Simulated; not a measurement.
**BiPbCl5: a closer look at a trial structure**

This session takes a relaxed cell of BiPbCl5 and sets out to repeat the electronic structure at other levels of theory.

Computed with an electronic-structure code (DFT PBE, scalar-relativistic, plane waves, PAW, unless a step names another level, unless a step's input says otherwise).

2 further runs of the same task are left out: 1 that didn't finish, 1 set aside as unsound or not needed.

## (1) The structure to begin with

The structure is triclinic, space group P1 (No. 1). The conventional cell has a = 4.353 Å, b = 6.057 Å, c = 9.127 Å, α = 92.64°, β = 90.03°, γ = 90.47°. Around Bi (site symmetry 1) lie 6 Cl at 2.50 to 2.98 Å. Pb (site symmetry 1) is surrounded by 5 Cl at 2.77 to 3.10 Å. Around Cl (site symmetry 1) lie 1 Bi at 2.50 Å. Cl (site symmetry 1) is surrounded by 1 Bi at 2.72 Å and 2 Pb at 3.08 to 3.10 Å. Around Cl (site symmetry 1) lie 2 Bi at 2.82 to 2.83 Å. Cl (site symmetry 1) has 1 Pb at 2.78 Å and 2 Bi at 2.97 to 2.98 Å as nearest neighbours. Cl (site symmetry 1) has 2 Pb at 2.77 to 2.79 Å as nearest neighbours.

As a file:

```
CELL_PARAMETERS angstrom
4.35281 0.00000 0.00000
-0.04951 6.05719 0.00000
-0.00505 -0.42102 9.11693
ATOMIC_POSITIONS crystal
Bi 0.00078 0.77799 0.48810
Pb 0.49847 0.81994 0.92961
Cl 0.99772 0.38987 0.38305
Cl 0.99753 0.57251 0.74657
Cl 0.50047 0.84118 0.29726
Cl 0.50183 0.00739 0.65744
Cl 0.00320 0.09112 0.99797
```

The cell was relaxed beforehand at this level, from a generated guess; it needn't be the stable form of this composition. At a tolerance of 0.02 Å it has space group P1 (No. 1); it has 34.34 Å³/atom, an uncorrected energy of -1.03 eV/atom over the elements and, on its mesh, gap 3.23 eV.

## (2) Level of theory: r2SCAN

input.yaml

```yaml
crystal:
  lattice:
    - [4.3528099, 0.0, 0.0]
    - [-0.0495144, 6.0571913, 0.0]
    - [-0.0050477, -0.4210154, 9.1169327]
  atoms:
    - { symbol: Bi, position: [0.000782, 0.777993, 0.488098] }
    - { symbol: Pb, position: [0.498472, 0.819941, 0.929611] }
    - { symbol: Cl, position: [0.997717, 0.389865, 0.38305] }
    - { symbol: Cl, position: [0.997534, 0.572515, 0.746571] }
    - { symbol: Cl, position: [0.50047, 0.841178, 0.297261] }
    - { symbol: Cl, position: [0.501831, 0.007385, 0.657437] }
    - { symbol: Cl, position: [0.003196, 0.091123, 0.997973] }
basis:
  ecutwfc: 500
kpoints:
  mp_grid: { grid: [6, 4, 4] }
  band_path:
    path:
      - [[0.0, 0.0, 0.0], [-0.5, 0.0, 0.0]]
      - [[0.0, 0.0, -0.5], [0.0, 0.0, 0.0], [0.0, -0.5, 0.0]]
      - [[0.5, -0.5, 0.5], [0.0, 0.0, 0.0], [0.0, -0.5, 0.5]]
      - [[0.5, -0.5, 0.0], [0.0, 0.0, 0.0], [-0.5, 0.0, 0.5]]
    npoints: 14
hamiltonian:
  xc: r2scan
scf:
  occupations: { method: gaussian, width: 0.02 }
  n_extra_bands: 17
output:
  forces: true
  stress: true
  eigenvalues: true
  populations: true
  dos: { projected: true, de: 0.02, nscf_kmesh: { grid: [9, 6, 6] } }
  bader: true
  write_density: true
  write_potential: true
  elf: true
  volumetric_format: npy
```

The run is started by

```console
dft run input.yaml --threads 4 --pin off --max-ram 8192MiB --backend cpu --events-out ev --progress --plain --runs-dir out
```

The program printed:

```text
Warning: RAYON_NUM_THREADS=4 ignored (pool sized by the plan → 4); use --threads N
scf.n_extra_bands = 17 over 32 filled bands (N_el = 64.0): the run solves 49 bands
Engine: dft, aarch64-unknown-linux-gnu
Pseudopotentials: kind: paw
Pseudopotential: Bi, paw, valence charge 15, recommended cutoff 500 eV (meta_gga), Bi.paw
Pseudopotential: Pb, paw, valence charge 14, recommended cutoff 500 eV (meta_gga), Pb.paw
Pseudopotential: Cl, paw, valence charge 7, recommended cutoff 500 eV (meta_gga), Cl.paw
Functional definition: r2SCAN
  parameter k0 = 0.174
  parameter k1 = 0.065
  parameter a1 = 4.9479
  exchange = r2scan_x(k0 = k0, k1 = k1, a1 = a1)
  correlation = r2scan_c
Crystal: 7 atoms, lattice volume = 240.375 Å³
Basis set: ecut = 500 eV, 6095 PW (Γ), exchange–correlation on 128×180×288 points (64 copies of the dense FFT grid, shifted against one another)
Bands: 49, of which v1, the nominal top of the filled ones, is band 32 counted from 1 (31 counted from 0)
Symmetry: 1 space group operations
Space group: P1 (ITA 1), of the structure as read, at distance tolerance 6.2e-5 Å
k-points: 52 of 96 (time reversal used)
Non-local potential: Bi, projectors of the file, l = 0: 2, l = 1: 2, l = 2: 2, l = 3: 2
Non-local potential: Pb, projectors of the file, l = 0: 2, l = 1: 2, l = 2: 2, l = 3: 2
Non-local potential: Cl, projectors of the file, l = 0: 2, l = 1: 2, l = 2: 2
PAW form: soft (Blöchl's): semilocal exchange-correlation on the pseudo side does not see the compensation charge
PAW frozen core: Bi, regenerated for the run's functional (the file was generated under x = pbe(κ = 0.804, μ = 0.2195149727645171), c = pbe(β = 0.06672455060314922))
PAW frozen core: Pb, regenerated for the run's functional (the file was generated under x = pbe(κ = 0.804, μ = 0.2195149727645171), c = pbe(β = 0.06672455060314922))
PAW frozen core: Cl, regenerated for the run's functional (the file was generated under x = pbe(κ = 0.804, μ = 0.2195149727645171), c = pbe(β = 0.06672455060314922))
PAW one-centre angular grid: Bi, 590 points (default); XC on 160 Gauss nodes
PAW one-centre angular grid: Pb, 590 points (default); XC on 160 Gauss nodes
PAW one-centre angular grid: Cl, 302 points (default); XC on 160 Gauss nodes
Initial density: superposition of atomic densities (neutral atoms: chi_scale 0, normalization atom), corrected by the library's trained network
Initial wavefunctions: pseudopotential atomic-orbital guess
Functional: x = r2scan, c = r2scan; τ floored in thin density (d = 2e-4 eV/Å³)
SCF iter   1: F=—  HF=-29757.644654 eV  |F-HF|=—  |Δ(HF+E_count)|=         —  Δρ=4.69e-3  dr2=5.96e-2  dr2_τ=2.57e-2  ethr=1.77e-3  ⟨swp⟩=8.4  Hψ=13261  notcnv=0  defer=270
preconditioner: auto → Resta (q_TF=auto, 2.188 Å⁻¹)  ε∞=2.3  [insulator: Δε(μ)=3.679 eV  Ē_g=15.319 eV  σ=0.020 eV  W_gap=1.00  n_scr=42 (ndim 8)  ℏωp=17.6 eV  f_vac=0.180  D(μ)=0.00/eV (n_scr^D=0)  ε∞_Penn≈2.3]
SCF iter   2: F=—  HF=-29757.668222 eV  |F-HF|=—  |Δ(HF+E_count)|=   2.36e-2  Δρ=2.39e-3  dr2=1.24e-2  dr2_τ=3.95e-4  ethr=9.31e-5  ⟨swp⟩=2.8  Hψ=4292  notcnv=0  defer=572
SCF iter   3: F=—  HF=-29757.667557 eV  |F-HF|=—  |Δ(HF+E_count)|=   6.65e-4  Δρ=5.46e-4  dr2=1.01e-3  dr2_τ=8.67e-5  ethr=1.94e-5  ⟨swp⟩=2.5  Hψ=3609  notcnv=0  defer=572
SCF iter   4: F=—  HF=-29757.667631 eV  |F-HF|=—  |Δ(HF+E_count)|=   7.43e-5  Δρ=1.52e-4  dr2=9.13e-5  dr2_τ=1.05e-5  ethr=1.58e-6  ⟨swp⟩=2.0  Hψ=2808  notcnv=0  defer=572
SCF iter   5: F=—  HF=-29757.667744 eV  |F-HF|=—  |Δ(HF+E_count)|=   1.13e-4  Δρ=5.19e-5  dr2=8.31e-6  dr2_τ=5.71e-7  ethr=1.43e-7  ⟨swp⟩=2.0  Hψ=2808  notcnv=0  defer=572
SCF iter   6: F=—  HF=-29757.667753 eV  |F-HF|=—  |Δ(HF+E_count)|=   9.51e-6  Δρ=1.61e-5  dr2=1.03e-6  dr2_τ=7.47e-8  ethr=1.30e-8  ⟨swp⟩=2.6  Hψ=3310  notcnv=0  defer=572
SCF iter   7: F=-29757.667755 eV  HF=-29757.667755 eV  |F-HF|=7.58e-8  |Δ(HF+E_count)|=   1.18e-6  Δρ=3.81e-6  dr2=5.89e-8  dr2_τ=5.00e-9  ethr=1.56e-10  ⟨swp⟩=19.2  Hψ=24614  notcnv=0
SCF 1 converged in 7 iterations: F = -29757.667755 eV  dr2 = 5.89e-8
NSCF: frozen V_eff on 102 k-points
NSCF: frozen V_eff on 164 k-points
SCF converged after 7 iterations
Free energy (F): -29757.667755 eV
Harris-Foulkes:  -29757.667755 eV  (|F-HF|=7.58e-8)
Internal energy: -29757.667755 eV  (E = F + TS)
E sigma→0 (E₀):  -29757.667755 eV
Fermi energy:    2.932429 eV
--- Per-component energies (eV) ---
  E_band       = -523.735415
  E_kinetic    = 1383.635723
  E_local      = -5324.119034  (includes V_loc(G=0)·N_el)
  E_nonlocal   = 1057.268985
  E_hartree    = 1941.990956
  E_xc         = -868.189438
  E_vxc        = -972.748481  (∫ρ·V_xc dr)
  E_paw        = -24450.574035  (= ΣΔE_a)
  E_vpaw       = -608.878556  (= ΣTr[D̂ρ^β])
  E_aug_tail   = -0.000082  (compensation charges beyond the density's cutoff)
  E_vtau       = 57.120060  (kinetic-family band-sum trace: ∫τ·v_τ [+ j·A + Jᵃ·Aᵃ] dr)
  E_ewald      = -3498.839845
  E_core_change = 1.159016  (= ΣΔE_core)
  E_smearing   = -0.000000  (= −TS)
  E_closure    = 0.000000  (closes the sum)
  Σ components = -29757.667755   (vs F -29757.667755, Δ=0.00e0)
--- Forces (eV/Å), atoms counted from 1 ---
  atom   1  Bi    -0.00178968    -0.11663278    -0.02868667
  atom   2  Pb     0.00480079     0.06660274    -0.02387967
  atom   3  Cl    -0.00006874     0.13086938     0.07989654
  atom   4  Cl    -0.00028384     0.08629460    -0.09946636
  atom   5  Cl     0.00056297    -0.01894732     0.06422962
  atom   6  Cl    -0.00010263    -0.06415598     0.05911449
  atom   7  Cl    -0.00314339    -0.08400784    -0.05129033
  max |Σ_I F_I| component: 8.24e-5 eV/Å
--- Stress (GPa, compression-positive) ---
       -0.948434       0.009437       0.000975
        0.009437      -1.050687       0.036588
        0.000975       0.036588      -0.980607
  P = ⅓ Tr σ = -0.9932 GPa (-9.932 kbar)
--- Band table (eV; the first three rows and the last of 52) ---
  k-point 0: bands = ["-21.8305", "-21.8035", "-21.7557", "-21.7392", "-21.7078", "-14.7501", "-14.6451", "-14.6321", "-14.6285", "-14.6060", "-13.4624", "-12.8539", "-12.5188", "-12.2631", "-12.1942", "-7.7978", "-4.9252", "-1.8065", "-1.5040", "-1.4637", "-0.8388", "-0.5892", "-0.4322", "-0.1812", "0.0319", "0.2583", "0.2960", "0.4530", "0.5421", "0.7599", "0.8126", "1.0282", "4.9015", "5.2326", "5.6643", "6.1000", "6.4756", "7.3588", "8.8161", "9.8213", "10.3818", "10.7433", "11.5149", "12.0237", "12.2335", "12.5384", "12.5523", "12.7675", "12.9512"]
  k-point 1: bands = ["-21.8305", "-21.8035", "-21.7557", "-21.7392", "-21.7078", "-14.7492", "-14.6448", "-14.6321", "-14.6285", "-14.6060", "-13.4560", "-12.8810", "-12.5177", "-12.2434", "-12.1942", "-7.7914", "-4.9396", "-1.8667", "-1.4880", "-1.4809", "-0.7578", "-0.6766", "-0.3990", "-0.1086", "0.0396", "0.2096", "0.2558", "0.4867", "0.5797", "0.7597", "0.8293", "1.0516", "4.8189", "5.2409", "5.5990", "6.1627", "6.3953", "7.3287", "9.0647", "9.8028", "10.3259", "10.7566", "11.6250", "11.9473", "12.1399", "12.3784", "12.5745", "12.6166", "12.8559"]
  k-point 2: bands = ["-21.8305", "-21.8035", "-21.7557", "-21.7392", "-21.7078", "-14.7483", "-14.6445", "-14.6322", "-14.6285", "-14.6060", "-13.4492", "-12.9070", "-12.5172", "-12.2228", "-12.1960", "-7.7850", "-4.9541", "-1.9247", "-1.4968", "-1.4572", "-0.7507", "-0.6723", "-0.3988", "-0.0509", "0.0450", "0.1387", "0.2508", "0.5294", "0.6282", "0.7596", "0.8436", "1.0601", "4.7385", "5.2495", "5.5405", "6.1816", "6.3588", "7.2987", "9.4223", "9.6173", "10.5371", "10.6250", "11.4663", "11.8713", "12.2380", "12.2532", "12.4226", "12.6878", "12.8858"]
  k-point 51: bands = ["-21.8150", "-21.8147", "-21.7529", "-21.7461", "-21.7069", "-14.7560", "-14.7056", "-14.6384", "-14.6230", "-14.5947", "-12.8757", "-12.8220", "-12.5754", "-12.3230", "-12.0254", "-8.3118", "-5.4084", "-2.1485", "-2.1456", "-1.6382", "-1.4101", "-0.7916", "-0.6805", "-0.0148", "0.1444", "0.1517", "0.2128", "0.3746", "0.7907", "0.8125", "0.9109", "1.1180", "4.9308", "5.5117", "6.4896", "6.5050", "6.9613", "7.3984", "9.8882", "10.5061", "10.9163", "11.3227", "11.3867", "11.5476", "11.6883", "12.2417", "12.3150", "12.5754", "13.4355"]
--- Löwdin populations: 7 sites ---
  site symbol       q [e]
     0     Bi     13.7332
     1     Pb     13.1215
     2     Cl      7.3735
     3     Cl      7.3840
     4     Cl      7.3884
     5     Cl      7.3731
     6     Cl      7.3970
  spilling = 0.003581 (of n_electrons = 64.000000)
--- Bader charges: 7 sites ---
  site symbol  charge [e]  shift [e]
     0     Bi      1.7429     0.0009
     1     Pb      1.3337     0.0000
     2     Cl     -0.5551     0.0008
     3     Cl     -0.6346     0.0001
     4     Cl     -0.6224     0.0000
     5     Cl     -0.6246     0.0000
     6     Cl     -0.6399     0.0000
  estimated error of the sums over rays = 1.9e-4 e
```

It took 2.6 min on 4 threads of Arm Neoverse V2, shared host; peak memory 2 GiB.

By site:

```csv
atom,Löwdin electrons,Bader charge (e),Bader volume (Å³)
Bi1,13.73,+1.74,22.9
Pb2,13.12,+1.33,27.1
Cl3,7.37,-0.56,36.9
Cl4,7.38,-0.63,33.4
Cl5,7.39,-0.62,33.3
Cl6,7.37,-0.62,32.3
Cl7,7.40,-0.64,35.5
```

The Löwdin counts miss 0.23 of the 64 electrons, which the atomic orbitals do not span, so they are no charges.

From bands.tsv, the levels nearest the gap at the path's corners, in eV from the valence-band top:

```tsv
point	band 29	band 30	band 31	band 32	band 33	band 34	band 35	band 36
Γ	-0.58	-0.36	-0.31	-0.09	3.78	4.11	4.55	4.98
X	-0.49	-0.40	-0.28	-0.16	3.93	4.58	5.37	5.61
Y	-0.49	-0.36	-0.27	-0.06	3.62	4.13	4.42	5.06
Γ	-0.58	-0.36	-0.31	-0.09	3.78	4.11	4.55	4.98
Z	-0.45	-0.43	-0.28	-0.10	3.74	4.10	4.32	4.56
R2	-0.33	-0.31	-0.21	0.00	3.81	4.39	5.37	5.39
Γ	-0.58	-0.36	-0.31	-0.09	3.78	4.11	4.55	4.98
T2	-0.46	-0.44	-0.33	-0.13	3.68	4.14	4.30	4.70
U2	-0.42	-0.41	-0.38	-0.18	3.90	4.38	5.41	5.43
Γ	-0.58	-0.36	-0.31	-0.09	3.78	4.11	4.55	4.98
V2	-0.63	-0.38	-0.26	-0.22	3.96	4.83	5.32	5.43
```

Highest filled and lowest empty level along the path:

```
distance (1/Å)  highest filled (eV)  lowest empty (eV)
          0.00                -0.09               3.78
          0.21                -0.07               3.94
          0.41                -0.10               3.82
          0.62                -0.16               3.90
          0.75                -0.06               3.62
          0.84                -0.06               3.67
          0.94                -0.07               3.74
          1.04                -0.09               3.78
          1.18                -0.08               3.77
          1.33                -0.07               3.74
          1.47                -0.09               3.73
          1.59                 0.00               3.81
          1.85                -0.10               3.85
          2.12                -0.08               3.83
          2.39                -0.09               3.82
          2.61                -0.10               3.76
          2.79                -0.14               3.68
          2.96                -0.15               3.67
          3.14                -0.13               3.68
          3.33                -0.15               3.86
          3.58                -0.04               3.79
          3.83                -0.06               3.87
          4.08                -0.09               3.79
          4.31                -0.04               3.91
          4.54                -0.09               3.92
          4.77                -0.21               3.96
```

Counts of states by energy window (eV from the valence-band top), total and by projection:

| from | to | total | Bi 6p | Pb 6s | Pb 6p | Cl 3p |
| --- | --- | --- | --- | --- | --- | --- |
| -6 | -5 | 0.00 | 0.00 | 0.00 | 0.00 | 0.00 |
| -5 | -4 | 0.00 | 0.00 | 0.00 | 0.00 | 0.00 |
| -4 | -3 | 2.17 | 0.52 | 0.00 | 0.05 | 1.55 |
| -3 | -2 | 5.37 | 0.74 | 0.01 | 0.32 | 4.16 |
| -2 | -1 | 9.16 | 0.11 | 0.04 | 0.43 | 8.43 |
| -1 | 0 | 13.14 | 0.09 | 0.29 | 0.12 | 12.32 |
| 0 | 1 | 0.17 | 0.00 | 0.02 | 0.00 | 0.14 |
| 1 | 2 | 0.00 | 0.00 | 0.00 | 0.00 | 0.00 |
| 2 | 3 | 0.00 | 0.00 | 0.00 | 0.00 | 0.00 |
| 3 | 4 | 2.04 | 1.18 | 0.01 | 0.24 | 0.43 |
| 4 | 5 | 3.28 | 1.68 | 0.00 | 0.64 | 0.69 |
| 5 | 6 | 5.13 | 1.07 | 0.01 | 2.57 | 1.03 |
| 6 | 7 | 1.55 | 0.04 | 0.00 | 1.12 | 0.28 |
| 7 | 8 | 0.03 | 0.00 | 0.00 | 0.00 | 0.00 |
| 8 | 9 | 2.61 | 0.02 | 0.00 | 0.02 | 0.02 |

Below -6 eV lie 34 or so more states.

Density in a lattice plane of the grid's cell (edges 6.06 and 9.13 Å, at 0.001 of the third edge), which holds Bi and Cl.

Values in e/Å³, 12 rows by 8 columns:
```
0.78 1.14 0.22 0.02 0.04 0.07 0.04 0.12
0.07 0.08 0.03 0.08 0.68 0.96 0.20 0.04
0.01 0.01 0.01 0.25 1.61 1.16 0.43 0.03
0.02 0.01 0.01 0.13 0.96 1.11 0.25 0.06
0.08 0.01 0.01 0.04 0.10 0.28 1.10 0.61
0.17 0.02 0.12 0.40 0.30 0.94 7.37 3.96
0.09 0.05 0.72 1.21 1.37 0.55 3.05 1.11
0.02 0.04 0.60 1.64 1.01 0.14 0.12 0.08
0.01 0.01 0.08 0.24 0.12 0.02 0.02 0.01
0.05 0.07 0.03 0.02 0.01 0.00 0.01 0.01
0.61 1.08 0.23 0.02 0.00 0.00 0.01 0.08
1.76 0.47 0.63 0.03 0.00 0.01 0.02 0.20
```
Columns run along the first of these edges and rows up along the second, over one cell in 8 and 12 even steps from the bottom left corner. Atoms in the plane (fractional): Bi at (0.78, 0.49), Cl at (0.39, 0.38), Cl at (0.57, 0.75), Cl at (0.09, 1.00).

ELF in the same plane.

Values, 12 rows by 8 columns:
```
0.84 0.88 0.76 0.02 0.24 0.32 0.04 0.32
0.34 0.48 0.05 0.36 0.83 0.86 0.61 0.03
0.01 0.00 0.02 0.80 0.77 0.55 0.78 0.05
0.01 0.00 0.01 0.63 0.86 0.84 0.44 0.06
0.21 0.01 0.02 0.03 0.11 0.22 0.41 0.47
0.53 0.02 0.67 0.81 0.55 0.35 0.18 0.31
0.31 0.12 0.87 0.59 0.79 0.30 0.37 0.51
0.02 0.15 0.82 0.78 0.85 0.26 0.18 0.16
0.00 0.01 0.41 0.79 0.68 0.07 0.01 0.01
0.32 0.43 0.05 0.02 0.05 0.00 0.00 0.02
0.87 0.89 0.78 0.15 0.00 0.00 0.02 0.48
0.80 0.41 0.87 0.29 0.00 0.01 0.03 0.62
```
Columns run along the first of these edges and rows up along the second, over one cell in 8 and 12 even steps from the bottom left corner. Atoms in the plane (fractional): Bi at (0.78, 0.49), Cl at (0.39, 0.38), Cl at (0.57, 0.75), Cl at (0.09, 1.00).

Both are smooth fields of the valence electrons: close to the nuclei they are not physical.

Outside the cores ELF peaks at 0.90 in the shell around Cl, 0.8 Å from Cl; 0.90 beside Cl, off the lines to its neighbours, 0.7 Å from Cl; 0.55 beside Pb, off the lines to its neighbours, 1.6 Å from Pb.

## (3) Band edges anywhere in the zone (r2SCAN)

input.yaml

```yaml
crystal:
  lattice:
    - [4.3528099, 0.0, 0.0]
    - [-0.0495144, 6.0571913, 0.0]
    - [-0.0050477, -0.4210154, 9.1169327]
  atoms:
    - { symbol: Bi, position: [0.000782, 0.777993, 0.488098] }
    - { symbol: Pb, position: [0.498472, 0.819941, 0.929611] }
    - { symbol: Cl, position: [0.997717, 0.389865, 0.38305] }
    - { symbol: Cl, position: [0.997534, 0.572515, 0.746571] }
    - { symbol: Cl, position: [0.50047, 0.841178, 0.297261] }
    - { symbol: Cl, position: [0.501831, 0.007385, 0.657437] }
    - { symbol: Cl, position: [0.003196, 0.091123, 0.997973] }
basis:
  ecutwfc: 500
kpoints:
  mp_grid: { grid: [6, 4, 4] }
  band_path: { path: [VBM, CBM], npoints: 2 }
hamiltonian:
  xc: r2scan
scf:
  occupations: { method: gaussian, width: 0.02 }
output:
  forces: false
  stress: false
  eigenvalues: true
checkpoint:
  read: start.run
  write: ck
  compress: false
  write_wavefunctions: false
  write_every: 100000
```

The run is started by

```console
dft run input.yaml --threads 4 --pin off --max-ram 8192MiB --backend cpu --events-out ev --progress --plain --runs-dir out
```

The program printed (excerpt; [...] marks lines left out):

```text
[...]
SCF converged after 3 iterations
Free energy (F): -29757.667755 eV
[...]
E sigma→0 (E₀):  -29757.667755 eV
Fermi energy:    2.932407 eV
[...]
--- Band table (eV; the first three rows and the last of 52) ---
[...]
```

Run time: 2.7 min. Hardware: 4 threads of Arm Neoverse V2, shared host; peak memory 1.3 GiB.

start.run is the saved state of the run that this one goes on from.

[end of part 1 of 4]
